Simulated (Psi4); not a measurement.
# Cu2 (SMILES [Cu][Cu]) at CCSD(T)/def2-SVPD

What is the energy change on altering one bond length of Cu2 at CCSD(T)/def2-SVPD? 

The results are computed with Psi4 1.11.

5 further runs of the same task are left out: 5 that didn't finish.

## (1) Starting point

Cu2: 2 atoms, total charge 0, spin state singlet. As SMILES, `[Cu][Cu]`. Geometry: the measured bond length.

Bond lengths: Cu1–Cu2 2.220 Å.

## (2) A single-point energy at CCSD(T)/def2-SVPD

The input, job.inp:

```
memory 1.6 GB

molecule geom {
  0 1
  Cu
  Cu 1 2.2197
  symmetry c1
  no_reorient
  no_com
}

set {
  basis def2-SVPD
  puream true
  e_convergence 1e-09
  d_convergence 1e-08
  scf_type pk
  num_frozen_docc 10
}

E, wfn = energy('ccsd(t)', return_wfn=True)
print_variables()
```

Run with:

```
$ psi4 -i job.inp -o job.out -n 1
```

job.out:

```text
[...]
  Running in c1 symmetry.
[...]
  Nuclear repulsion =  200.494676836270656
[...]
  Multiplicity = 1
[...]
  Nalpha       = 29
  Nbeta        = 29
[...]
    Number of basis functions: 68
[...]
   @RHF iter   1: -3274.05663041384014   -3.67553e+00   4.03189e-02 ADIIS/DIIS
[...]
   @RHF iter  13: -3277.39748615908320   -2.77396e-11   5.72785e-09 DIIS
[...]
    Orbital Energies [Eh]
    ---------------------
    Doubly Occupied:
       1A   -328.754759     2A   -328.754731     3A    -40.792547
       4A    -40.792540     5A    -35.602675     6A    -35.602667
       7A    -35.602363     8A    -35.602363     9A    -35.602345
      10A    -35.602345    11A     -4.987986    12A     -4.987144
      13A     -3.307275    14A     -3.300400    15A     -3.300400
      16A     -3.300154    17A     -3.299799    18A     -3.299799
      19A     -0.495880    20A     -0.485880    21A     -0.485880
      22A     -0.469212    23A     -0.469212    24A     -0.462665
      25A     -0.462665    26A     -0.447585    27A     -0.447585
      28A     -0.435599    29A     -0.229242
[...]
  @RHF Final Energy: -3277.39748615908320
   => Energetics <=
    Nuclear Repulsion Energy =            200.4946768362706564
    One-Electron Energy =               -4981.0169315821685814
    Two-Electron Energy =                1503.1247685868147528
    Total Energy =                      -3277.3974861590832006
[...]
 Multipole Moments:
 ------------------------------------------------------------------------------------
     Multipole            Electronic (a.u.)      Nuclear  (a.u.)        Total (a.u.)
 ------------------------------------------------------------------------------------
 L = 1.  Multiply by 2.5417464519 to convert [e a0] to [Debye]
 Dipole X            :          0.0000000            0.0000000            0.0000000
 Dipole Y            :         -0.0000000            0.0000000           -0.0000000
 Dipole Z            :         -0.0000000            0.0000000           -0.0000000
 Magnitude           :                                                    0.0000000
[...]
      * MP2 total energy                      = -3278.167765101065015
[...]
      * CCSD total energy                     = -3278.089021455926741
[...]
      * CCSD(T) total energy                  = -3278.124499704906157
[...]
```

It took 18 s on 1 thread of Intel Xeon 6975P-C (Granite Rapids), shared host; peak memory 0.32 GiB.

## (3) The distorted shape at the same level

The input, calc.py:

```python
import psi4

psi4.set_memory('1600 MB')
psi4.set_num_threads(1)
psi4.set_output_file('output.dat', False)

geom = psi4.geometry("""
Cu
Cu 1 3.9955
units angstrom
symmetry c1
""")

options = {'basis': 'def2-SVPD', 'puream': True, 'e_convergence': 1e-09, 'd_convergence': 1e-08, 'scf_type': 'pk', 'num_frozen_docc': 10}
psi4.set_options(options)

E, wfn = psi4.energy("ccsd(t)", return_wfn=True)
print(f'ccsd(t) energy: {E:.10f} Eh')
```

Run with:

```
$ python calc.py
```

output.dat:

```text
[...]
  Running in c1 symmetry.
[...]
  Nuclear repulsion =  111.384816461887141
[...]
  Multiplicity = 1
[...]
  Nalpha       = 29
  Nbeta        = 29
[...]
    Number of basis functions: 68
[...]
   @RHF iter   1: -3274.07919546128278   -4.71975e+00   3.93214e-02 DIIS/ADIIS
[...]
   @RHF iter  12: -3277.35116842717480   -8.54925e-11   8.94567e-09 DIIS
[...]
    Orbital Energies [Eh]
    ---------------------
    Doubly Occupied:
       1A   -328.764771     2A   -328.764765     3A    -40.800437
       4A    -40.800435     5A    -35.611077     6A    -35.611077
       7A    -35.611075     8A    -35.611075     9A    -35.610832
      10A    -35.610825    11A     -5.001117    12A     -5.001112
      13A     -3.317104    14A     -3.317104    15A     -3.317086
      16A     -3.317086    17A     -3.316718    18A     -3.316662
      19A     -0.483805    20A     -0.483805    21A     -0.483776
      22A     -0.483776    23A     -0.483357    24A     -0.483357
      25A     -0.483085    26A     -0.483085    27A     -0.482567
      28A     -0.481880    29A     -0.181923
[...]
  @RHF Final Energy: -3277.35116842717480
   => Energetics <=
    Nuclear Repulsion Energy =            111.3848164618871408
    One-Electron Energy =               -4802.0424249136804065
    Two-Electron Energy =                1413.3064400246182686
    Total Energy =                      -3277.3511684271743434
[...]
 Multipole Moments:
 ------------------------------------------------------------------------------------
     Multipole            Electronic (a.u.)      Nuclear  (a.u.)        Total (a.u.)
 ------------------------------------------------------------------------------------
 L = 1.  Multiply by 2.5417464519 to convert [e a0] to [Debye]
 Dipole X            :         -0.0000000            0.0000000           -0.0000000
 Dipole Y            :         -0.0000000            0.0000000           -0.0000000
 Dipole Z            :         -0.0000000            0.0000000           -0.0000000
 Magnitude           :                                                    0.0000000
[...]
      * MP2 total energy                      = -3278.088274442001875
[...]
      * CCSD total energy                     = -3278.025009628653152
[...]
      * CCSD(T) total energy                  = -3278.059792454083436
```

The script printed:

```text
ccsd(t) energy: -3278.0597924541 Eh
```

It took 18 s on 1 thread of Intel Xeon 6975P-C (Granite Rapids), shared host; peak memory 0.32 GiB.

## (4) What came out

Level: CCSD(T)/def2-SVPD, 10 core orbitals frozen.

```
                                                           quantity           value
                                          first shape: total energy  -3278.12450 Eh
                   first shape: HOMO energy (Hartree–Fock orbitals)        -6.24 eV
                   first shape: LUMO energy (Hartree–Fock orbitals)         0.45 eV
                 first shape: HOMO–LUMO gap (Hartree–Fock orbitals)         6.69 eV
          first shape: correlation energy (10 core orbitals frozen)      -727.0 mEh
                                        first shape: (T) correction      -35.48 mEh
                                         first shape: T1 diagnostic           0.022
                                      distorted shape: total energy  -3278.05979 Eh
               distorted shape: HOMO energy (Hartree–Fock orbitals)        -4.95 eV
               distorted shape: LUMO energy (Hartree–Fock orbitals)        -0.61 eV
             distorted shape: HOMO–LUMO gap (Hartree–Fock orbitals)         4.34 eV
      distorted shape: correlation energy (10 core orbitals frozen)      -708.6 mEh
                                    distorted shape: (T) correction      -34.78 mEh
                                     distorted shape: T1 diagnostic           0.021
energy change with the Cu1–Cu2 bond stretched from 2.220 to 3.995 Å        1.761 eV
```

One bond (distorted shape) is far stretched, which a spin-restricted single reference describes badly; perturbation theory on it can break down and give far too much correlation. With the Cu1–Cu2 bond stretched from 2.220 to 3.995 Å the energy rises by 1.76 eV (170 kJ/mol). The first shape isn't relaxed at this level, so the change isn't measured from a minimum. A restricted reference can't describe the breaking bond well at this length. The triples (first shape) make up 4.9 % of the correlation energy. The triples (distorted shape) make up 4.9 % of the correlation energy.
